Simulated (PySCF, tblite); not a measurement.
# C₂H₉BNO₉PSn, a fragment of a glass network (chain of 3): infrared bands, NMR shifts and interaction energy, part 3 of 4

tblite 0.8.0 and PySCF 2.14.0. Atoms count from 0, parts from 1. The steps go on from the part before.

## 6. Counterpoise and decomposition: OLYP/6-31G* Sn:def2-SVP

The job: settings as JSON, then the geometry in Å.

```
{"job": {"kind": "inter", "xc": "OLYP", "basis": {"default": "6-31G*", "Sn": "def2-SVP"}}, "charge": 0, "multiplicity": 1, "parts": [{"atoms": "0-17", "charge": 0, "multiplicity": 1}, {"atoms": "18-23", "charge": 0, "multiplicity": 1}]}
O      0.356410    -0.754624    -1.439704
P      0.771091     0.645991    -1.489857
O     -0.407788     1.692974    -1.286154
O      1.401068     1.065361    -2.871526
O      1.876243     1.087058    -0.453104
Sn     1.918999     0.513528     1.410285
O      3.604408    -0.008034     1.919611
O      1.414110     1.976714     2.459445
O      0.663422    -0.900458     1.489002
B     -0.585627    -0.957976     0.978928
O     -1.197235    -2.139999     0.781464
O     -1.326455     0.194929     0.808198
H     -0.947467     1.344530    -0.565148
H      1.692421     1.975836    -2.853328
H      3.910976    -0.761725     1.376285
H      0.546694     2.349320     2.261417
H     -0.626482    -2.898424     0.892266
H     -2.225346    -0.024806     0.555532
C      2.190634    -3.063048    -2.091151
C      2.839816    -2.429878    -0.991891
N      3.358191    -1.921611    -0.105378
H      1.984990    -4.106856    -1.858644
H      1.256504    -2.521604    -2.254158
H      2.813344    -2.995343    -2.981819
```

Level: OLYP/6-31G* Sn:def2-SVP interaction energy, counterpoise and uncorrected, gas phase.

Output:

```text
part 1, own basis, geometry of the cluster
coarse grid: 81072 points
cycle   1  E = -1257.3161874603  dE = -1.701e+01  |g| = 3.689e+00  |ddm| = 1.055e+01
cycle   2  E = -1130.9488407520  dE =  1.264e+02  |g| = 1.732e+01  |ddm| = 3.303e+01
cycle   3  E = -1257.0185919127  dE = -1.261e+02  |g| = 3.790e+00  |ddm| = 3.085e+01
cycle   4  E = -1260.2079832079  dE = -3.189e+00  |g| = 2.317e+00  |ddm| = 7.007e+00
cycle   5  E = -1261.3059413416  dE = -1.098e+00  |g| = 4.777e-01  |ddm| = 1.965e+00
cycle   6  E = -1261.3182324021  dE = -1.229e-02  |g| = 4.465e-01  |ddm| = 8.005e-01
cycle   7  E = -1261.3540148675  dE = -3.578e-02  |g| = 9.829e-02  |ddm| = 4.143e-01
cycle   8  E = -1261.3554860302  dE = -1.471e-03  |g| = 5.531e-02  |ddm| = 1.183e-01
cycle   9  E = -1261.3560622695  dE = -5.762e-04  |g| = 1.670e-02  |ddm| = 5.189e-02
cycle  10  E = -1261.3561045242  dE = -4.225e-05  |g| = 8.000e-03  |ddm| = 1.626e-02
cycle  11  E = -1261.3561161624  dE = -1.164e-05  |g| = 2.364e-03  |ddm| = 7.216e-03
cycle  12  E = -1261.3561171663  dE = -1.004e-06  |g| = 8.078e-04  |ddm| = 2.626e-03
final grid: 170288 points
cycle  13  E = -1261.3563281405  dE = -7.113e-09  |g| = 1.654e-03  |ddm| = 4.655e-03
cycle  14  E = -1261.3563262579  dE =  1.883e-06  |g| = 3.511e-03  |ddm| = 4.147e-03
cycle  15  E = -1261.3563286545  dE = -2.397e-06  |g| = 4.036e-04  |ddm| = 2.903e-03
cycle  16  E = -1261.3563286862  dE = -3.167e-08  |g| = 9.368e-05  |ddm| = 3.798e-04
cycle  17  E = -1261.3563286880  dE = -1.772e-09  |g| = 1.334e-05  |ddm| = 8.785e-05
cycle  18  E = -1261.3563286880  dE = -1.000e-11  |g| = 9.013e-06  |ddm| = 1.872e-05
converged SCF energy = -1261.3563286880

part 2, own basis, geometry of the cluster
coarse grid: 5096 points
cycle   1  E = -132.6911860087  dE =  2.548e-01  |g| = 4.485e-01  |ddm| = 2.529e+00
cycle   2  E = -132.4547720109  dE =  2.364e-01  |g| = 1.078e+00  |ddm| = 1.611e+00
cycle   3  E = -132.7281365269  dE = -2.734e-01  |g| = 2.548e-01  |ddm| = 1.180e+00
cycle   4  E = -132.7440613854  dE = -1.592e-02  |g| = 2.277e-02  |ddm| = 2.248e-01
cycle   5  E = -132.7441588132  dE = -9.743e-05  |g| = 1.044e-02  |ddm| = 2.617e-02
cycle   6  E = -132.7441866347  dE = -2.782e-05  |g| = 1.174e-03  |ddm| = 1.213e-02
cycle   7  E = -132.7441870582  dE = -4.234e-07  |g| = 1.562e-04  |ddm| = 1.620e-03
final grid: 49528 points
cycle   8  E = -132.7050323236  dE = -2.129e-05  |g| = 6.212e-03  |ddm| = 2.038e-02
cycle   9  E = -132.7050273790  dE =  4.945e-06  |g| = 7.615e-03  |ddm| = 1.529e-02
cycle  10  E = -132.7050425281  dE = -1.515e-05  |g| = 9.468e-04  |ddm| = 7.824e-03
cycle  11  E = -132.7050426946  dE = -1.666e-07  |g| = 4.874e-04  |ddm| = 1.186e-03
cycle  12  E = -132.7050427476  dE = -5.293e-08  |g| = 5.276e-05  |ddm| = 3.519e-04
cycle  13  E = -132.7050427482  dE = -6.754e-10  |g| = 3.091e-06  |ddm| = 4.769e-05
converged SCF energy = -132.7050427482

part 1, own basis, relaxed alone
coarse grid: 81072 points
cycle   1  E = -1257.8690225266  dE = -1.756e+01  |g| = 3.494e+00  |ddm| = 1.066e+01
cycle   2  E = -1161.7312509418  dE =  9.614e+01  |g| = 1.637e+01  |ddm| = 3.791e+01
cycle   3  E = -1260.1683009400  dE = -9.844e+01  |g| = 2.378e+00  |ddm| = 3.643e+01
cycle   4  E = -1260.7870091781  dE = -6.187e-01  |g| = 1.711e+00  |ddm| = 3.125e+00
cycle   5  E = -1261.3388612739  dE = -5.519e-01  |g| = 4.236e-01  |ddm| = 1.606e+00
cycle   6  E = -1261.3561789147  dE = -1.732e-02  |g| = 2.992e-01  |ddm| = 5.870e-01
cycle   7  E = -1261.3733244712  dE = -1.715e-02  |g| = 5.837e-02  |ddm| = 3.109e-01
cycle   8  E = -1261.3740129097  dE = -6.884e-04  |g| = 2.170e-02  |ddm| = 6.902e-02
cycle   9  E = -1261.3740940803  dE = -8.117e-05  |g| = 8.410e-03  |ddm| = 2.200e-02
cycle  10  E = -1261.3741072575  dE = -1.318e-05  |g| = 2.530e-03  |ddm| = 8.640e-03
cycle  11  E = -1261.3741083512  dE = -1.094e-06  |g| = 1.057e-03  |ddm| = 2.689e-03
final grid: 170288 points
cycle  12  E = -1261.3744586168  dE =  4.789e-07  |g| = 2.334e-03  |ddm| = 5.206e-03
cycle  13  E = -1261.3744540432  dE =  4.574e-06  |g| = 5.352e-03  |ddm| = 5.972e-03
cycle  14  E = -1261.3744596378  dE = -5.595e-06  |g| = 5.204e-04  |ddm| = 4.325e-03
cycle  15  E = -1261.3744596914  dE = -5.356e-08  |g| = 7.969e-05  |ddm| = 4.468e-04
cycle  16  E = -1261.3744596926  dE = -1.211e-09  |g| = 2.237e-05  |ddm| = 8.157e-05
cycle  17  E = -1261.3744596927  dE = -8.959e-11  |g| = 7.079e-06  |ddm| = 2.215e-05
converged SCF energy = -1261.3744596927

part 2, own basis, relaxed alone
coarse grid: 5096 points
cycle   1  E = -132.6918023512  dE =  2.479e-01  |g| = 4.499e-01  |ddm| = 2.526e+00
cycle   2  E = -132.4543243975  dE =  2.375e-01  |g| = 1.081e+00  |ddm| = 1.594e+00
cycle   3  E = -132.7293424945  dE = -2.750e-01  |g| = 2.505e-01  |ddm| = 1.167e+00
cycle   4  E = -132.7447465697  dE = -1.540e-02  |g| = 2.322e-02  |ddm| = 2.220e-01
cycle   5  E = -132.7448493830  dE = -1.028e-04  |g| = 1.046e-02  |ddm| = 2.613e-02
cycle   6  E = -132.7448772127  dE = -2.783e-05  |g| = 1.251e-03  |ddm| = 1.208e-02
cycle   7  E = -132.7448776948  dE = -4.821e-07  |g| = 1.528e-04  |ddm| = 1.736e-03
final grid: 49528 points
cycle   8  E = -132.7055771843  dE = -2.343e-05  |g| = 6.210e-03  |ddm| = 1.944e-02
cycle   9  E = -132.7055722052  dE =  4.979e-06  |g| = 7.619e-03  |ddm| = 1.550e-02
cycle  10  E = -132.7055871816  dE = -1.498e-05  |g| = 1.452e-03  |ddm| = 7.945e-03
cycle  11  E = -132.7055876322  dE = -4.506e-07  |g| = 4.553e-04  |ddm| = 1.485e-03
cycle  12  E = -132.7055876788  dE = -4.663e-08  |g| = 5.282e-05  |ddm| = 3.452e-04
cycle  13  E = -132.7055876795  dE = -6.953e-10  |g| = 4.058e-06  |ddm| = 4.970e-05
converged SCF energy = -132.7055876795

cluster
final grid: 219808 points
cycle   1  E = -1394.0670430757  dE = -1.393e-02  |g| = 1.628e-01  |ddm| = 9.552e-01
cycle   2  E = -1394.0066442649  dE =  6.040e-02  |g| = 5.425e-01  |ddm| = 4.870e-01
cycle   3  E = -1394.0731553893  dE = -6.651e-02  |g| = 2.078e-02  |ddm| = 3.733e-01
cycle   4  E = -1394.0732286870  dE = -7.330e-05  |g| = 1.180e-02  |ddm| = 2.767e-02
cycle   5  E = -1394.0732545138  dE = -2.583e-05  |g| = 3.450e-03  |ddm| = 1.167e-02
cycle   6  E = -1394.0732568558  dE = -2.342e-06  |g| = 1.098e-03  |ddm| = 3.722e-03
cycle   7  E = -1394.0732570719  dE = -2.161e-07  |g| = 3.863e-04  |ddm| = 1.056e-03
cycle   8  E = -1394.0732571023  dE = -3.034e-08  |g| = 9.883e-05  |ddm| = 4.037e-04
cycle   9  E = -1394.0732571040  dE = -1.685e-09  |g| = 4.121e-05  |ddm| = 1.086e-04
cycle  10  E = -1394.0732571043  dE = -3.229e-10  |g| = 1.209e-05  |ddm| = 4.151e-05
converged SCF energy = -1394.0732571043

part 1 in the basis of the cluster
final grid: 219808 points
cycle   1  E = -1261.3611636526  dE = -4.821e-03  |g| = 1.515e-02  |ddm| = 5.510e-01
cycle   2  E = -1261.3610343175  dE =  1.293e-04  |g| = 3.091e-02  |ddm| = 4.316e-02
cycle   3  E = -1261.3612185983  dE = -1.843e-04  |g| = 5.092e-03  |ddm| = 2.770e-02
cycle   4  E = -1261.3612238847  dE = -5.286e-06  |g| = 1.829e-03  |ddm| = 6.480e-03
cycle   5  E = -1261.3612243980  dE = -5.133e-07  |g| = 8.897e-04  |ddm| = 1.990e-03
cycle   6  E = -1261.3612245462  dE = -1.482e-07  |g| = 2.083e-04  |ddm| = 7.976e-04
cycle   7  E = -1261.3612245540  dE = -7.858e-09  |g| = 6.498e-05  |ddm| = 2.104e-04
cycle   8  E = -1261.3612245548  dE = -7.863e-10  |g| = 1.767e-05  |ddm| = 6.496e-05
converged SCF energy = -1261.3612245548

part 2 in the basis of the cluster
final grid: 219808 points
cycle   1  E = -132.7081834485  dE = -3.157e-03  |g| = 1.479e-02  |ddm| = 5.018e-01
cycle   2  E = -132.7080404747  dE =  1.430e-04  |g| = 2.967e-02  |ddm| = 5.005e-02
cycle   3  E = -132.7082199314  dE = -1.795e-04  |g| = 1.114e-02  |ddm| = 2.886e-02
cycle   4  E = -132.7082492973  dE = -2.937e-05  |g| = 7.086e-04  |ddm| = 8.759e-03
cycle   5  E = -132.7082494300  dE = -1.327e-07  |g| = 1.749e-04  |ddm| = 9.638e-04
cycle   6  E = -132.7082494389  dE = -8.977e-09  |g| = 3.364e-05  |ddm| = 2.057e-04
cycle   7  E = -132.7082494392  dE = -2.761e-10  |g| = 8.811e-06  |ddm| = 3.601e-05
converged SCF energy = -132.7082494392

Interaction energy (kcal/mol)
  counterpoise       -2.374
  uncorrected        -7.459
  dispersion part     0.000
  deformation        11.719
  binding             9.345

Decomposition of the uncorrected value (kcal/mol)
  electrostatic     -17.381
  Pauli              22.565
  orbital           -12.644
  dispersion          0.000

Charge of each part in the cluster: -0.022 0.022
```

Wall time 2.9 min (1 thread of Arm Neoverse V2, shared host); peak memory 0.96 GiB.

Counterpoise interaction energy: -2.37 kcal/mol.

## 7. Counterpoise and decomposition: minimum 2 of the search, PBE0-D3(BJ)/def2-SVP

The job: settings as JSON, then the geometry in Å.

```
{"job": {"kind": "inter", "xc": "PBE0", "basis": "def2-SVP", "disp": "d3bj"}, "charge": 0, "multiplicity": 1, "parts": [{"atoms": "0-17", "charge": 0, "multiplicity": 1}, {"atoms": "18-23", "charge": 0, "multiplicity": 1}]}
O     -0.208885     0.276834    -1.385500
P     -0.677405     1.450707    -0.629008
O     -2.077006     1.333090     0.074015
O     -0.908311     2.752431    -1.490830
O      0.351770     1.860021     0.489614
Sn     1.627977     0.422514     0.949585
O      2.672222    -0.041252    -0.512736
O      2.719198     1.005508     2.318232
O      0.645085    -1.133373     1.443281
B     -0.612669    -1.551888     1.631429
O     -0.881596    -2.874470     1.727297
O     -1.676010    -0.689245     1.777782
H     -2.018124     0.581369     0.689037
H     -0.307233     2.755416    -2.232767
H      2.126360    -0.334893    -1.258238
H      2.199891     1.388748     3.047016
H     -0.119557    -3.442811     1.621975
H     -2.484456    -1.176128     1.950208
C     -2.143310     2.687309     3.095149
C     -0.826409     2.184366     3.323999
N      0.233946     1.793742     3.508081
H     -2.876957     2.026148     3.554398
H     -2.234596     3.688019     3.517110
H     -2.313493     2.727595     2.018610
```

With the program's defaults for keys left out, this is: PBE0-D3(BJ)/def2-SVP interaction energy, counterpoise and uncorrected, gas phase.

Output:

```text
part 1, own basis, geometry of the cluster
coarse grid: 81072 points
cycle   1  E = -1256.7196894528  dE = -1.791e+01  |g| = 3.162e+00  |ddm| = 1.028e+01
cycle   2  E = -1201.2903801706  dE =  5.543e+01  |g| = 1.392e+01  |ddm| = 2.590e+01
cycle   3  E = -1259.1372621774  dE = -5.785e+01  |g| = 1.986e+00  |ddm| = 2.410e+01
cycle   4  E = -1259.6895611564  dE = -5.523e-01  |g| = 1.104e+00  |ddm| = 2.093e+00
cycle   5  E = -1259.9211894286  dE = -2.316e-01  |g| = 2.647e-01  |ddm| = 1.014e+00
cycle   6  E = -1259.9337024099  dE = -1.251e-02  |g| = 1.424e-01  |ddm| = 3.479e-01
cycle   7  E = -1259.9375380912  dE = -3.836e-03  |g| = 2.803e-02  |ddm| = 1.343e-01
cycle   8  E = -1259.9376784335  dE = -1.403e-04  |g| = 8.865e-03  |ddm| = 2.937e-02
cycle   9  E = -1259.9376903490  dE = -1.192e-05  |g| = 4.077e-03  |ddm| = 8.896e-03
cycle  10  E = -1259.9376933553  dE = -3.006e-06  |g| = 1.018e-03  |ddm| = 3.679e-03
final grid: 170288 points
cycle  11  E = -1259.9377347597  dE =  2.586e-07  |g| = 1.702e-03  |ddm| = 2.680e-03
cycle  12  E = -1259.9377333371  dE =  1.423e-06  |g| = 3.209e-03  |ddm| = 3.681e-03
cycle  13  E = -1259.9377353160  dE = -1.979e-06  |g| = 1.745e-04  |ddm| = 2.421e-03
cycle  14  E = -1259.9377353217  dE = -5.689e-09  |g| = 3.173e-05  |ddm| = 1.479e-04
cycle  15  E = -1259.9377353218  dE = -1.778e-10  |g| = 7.270e-06  |ddm| = 2.935e-05
converged SCF energy = -1259.9377353218

part 2, own basis, geometry of the cluster
coarse grid: 5096 points
cycle   1  E = -132.4324070406  dE =  2.732e-01  |g| = 4.002e-01  |ddm| = 2.599e+00
cycle   2  E = -132.2998120201  dE =  1.326e-01  |g| = 8.713e-01  |ddm| = 1.032e+00
cycle   3  E = -132.4733430140  dE = -1.735e-01  |g| = 6.664e-02  |ddm| = 6.620e-01
cycle   4  E = -132.4744209496  dE = -1.078e-03  |g| = 2.077e-02  |ddm| = 8.195e-02
cycle   5  E = -132.4745232658  dE = -1.023e-04  |g| = 3.725e-03  |ddm| = 1.940e-02
cycle   6  E = -132.4745267064  dE = -3.441e-06  |g| = 6.134e-04  |ddm| = 4.276e-03
final grid: 49528 points
cycle   7  E = -132.4908712874  dE = -8.863e-06  |g| = 4.278e-03  |ddm| = 1.206e-02
cycle   8  E = -132.4908716994  dE = -4.119e-07  |g| = 4.152e-03  |ddm| = 7.309e-03
cycle   9  E = -132.4908759616  dE = -4.262e-06  |g| = 6.638e-04  |ddm| = 3.491e-03
cycle  10  E = -132.4908760569  dE = -9.535e-08  |g| = 1.580e-04  |ddm| = 5.556e-04
cycle  11  E = -132.4908760622  dE = -5.333e-09  |g| = 2.590e-05  |ddm| = 1.378e-04
cycle  12  E = -132.4908760624  dE = -1.754e-10  |g| = 3.065e-06  |ddm| = 2.888e-05
converged SCF energy = -132.4908760624

part 1, own basis, relaxed alone: E = -1259.9409872645 (as before)

part 2, own basis, relaxed alone: E = -132.4910733807 (as before)

cluster
final grid: 219808 points
cycle   1  E = -1392.4460251513  dE = -1.433e-02  |g| = 9.043e-02  |ddm| = 7.507e-01
cycle   2  E = -1392.4389604273  dE =  7.065e-03  |g| = 2.029e-01  |ddm| = 2.025e-01
cycle   3  E = -1392.4479357355  dE = -8.975e-03  |g| = 9.711e-03  |ddm| = 1.336e-01
cycle   4  E = -1392.4479540549  dE = -1.832e-05  |g| = 4.697e-03  |ddm| = 1.319e-02
cycle   5  E = -1392.4479579634  dE = -3.909e-06  |g| = 2.096e-03  |ddm| = 5.245e-03
cycle   6  E = -1392.4479588072  dE = -8.438e-07  |g| = 3.975e-04  |ddm| = 1.984e-03
cycle   7  E = -1392.4479588418  dE = -3.463e-08  |g| = 1.155e-04  |ddm| = 4.364e-04
cycle   8  E = -1392.4479588443  dE = -2.432e-09  |g| = 3.167e-05  |ddm| = 1.101e-04
cycle   9  E = -1392.4479588444  dE = -1.919e-10  |g| = 1.214e-05  |ddm| = 3.330e-05
converged SCF energy = -1392.4479588444

part 1 in the basis of the cluster
final grid: 219808 points
cycle   1  E = -1259.9423935868  dE = -4.644e-03  |g| = 1.064e-02  |ddm| = 5.039e-01
cycle   2  E = -1259.9424163712  dE = -2.278e-05  |g| = 1.026e-02  |ddm| = 3.103e-02
cycle   3  E = -1259.9424343507  dE = -1.798e-05  |g| = 2.953e-03  |ddm| = 9.433e-03
cycle   4  E = -1259.9424357665  dE = -1.416e-06  |g| = 1.233e-03  |ddm| = 3.137e-03
cycle   5  E = -1259.9424360460  dE = -2.796e-07  |g| = 3.219e-04  |ddm| = 1.108e-03
cycle   6  E = -1259.9424360649  dE = -1.885e-08  |g| = 6.583e-05  |ddm| = 2.956e-04
cycle   7  E = -1259.9424360656  dE = -7.421e-10  |g| = 2.660e-05  |ddm| = 7.016e-05
converged SCF energy = -1259.9424360656

part 2 in the basis of the cluster
final grid: 219808 points
cycle   1  E = -132.4932169606  dE = -2.348e-03  |g| = 9.325e-03  |ddm| = 2.544e-01
cycle   2  E = -132.4932210581  dE = -4.097e-06  |g| = 1.247e-02  |ddm| = 2.587e-02
cycle   3  E = -132.4932514329  dE = -3.037e-05  |g| = 4.688e-03  |ddm| = 1.143e-02
cycle   4  E = -132.4932561960  dE = -4.763e-06  |g| = 9.251e-04  |ddm| = 3.800e-03
cycle   5  E = -132.4932564329  dE = -2.369e-07  |g| = 4.154e-05  |ddm| = 1.195e-03
cycle   6  E = -132.4932564333  dE = -4.035e-10  |g| = 1.147e-05  |ddm| = 5.813e-05
converged SCF energy = -132.4932564333

Interaction energy (kcal/mol)
  counterpoise      -11.599
  uncorrected       -16.038
  dispersion part    -3.902
  deformation         2.168
  binding            -9.431

Decomposition of the uncorrected value (kcal/mol)
  electrostatic     -12.854
  Pauli              10.924
  orbital           -10.207
  dispersion         -3.902

Charge of each part in the cluster: -0.020 0.020
```

Run time: 2.1 min. Hardware: 1 thread of Arm Neoverse V2, shared host; peak memory 1.1 GiB.

In short: -11.60 kcal/mol with counterpoise, basis-set superposition error 4.44.

(Part 3 of 4 ends here.)
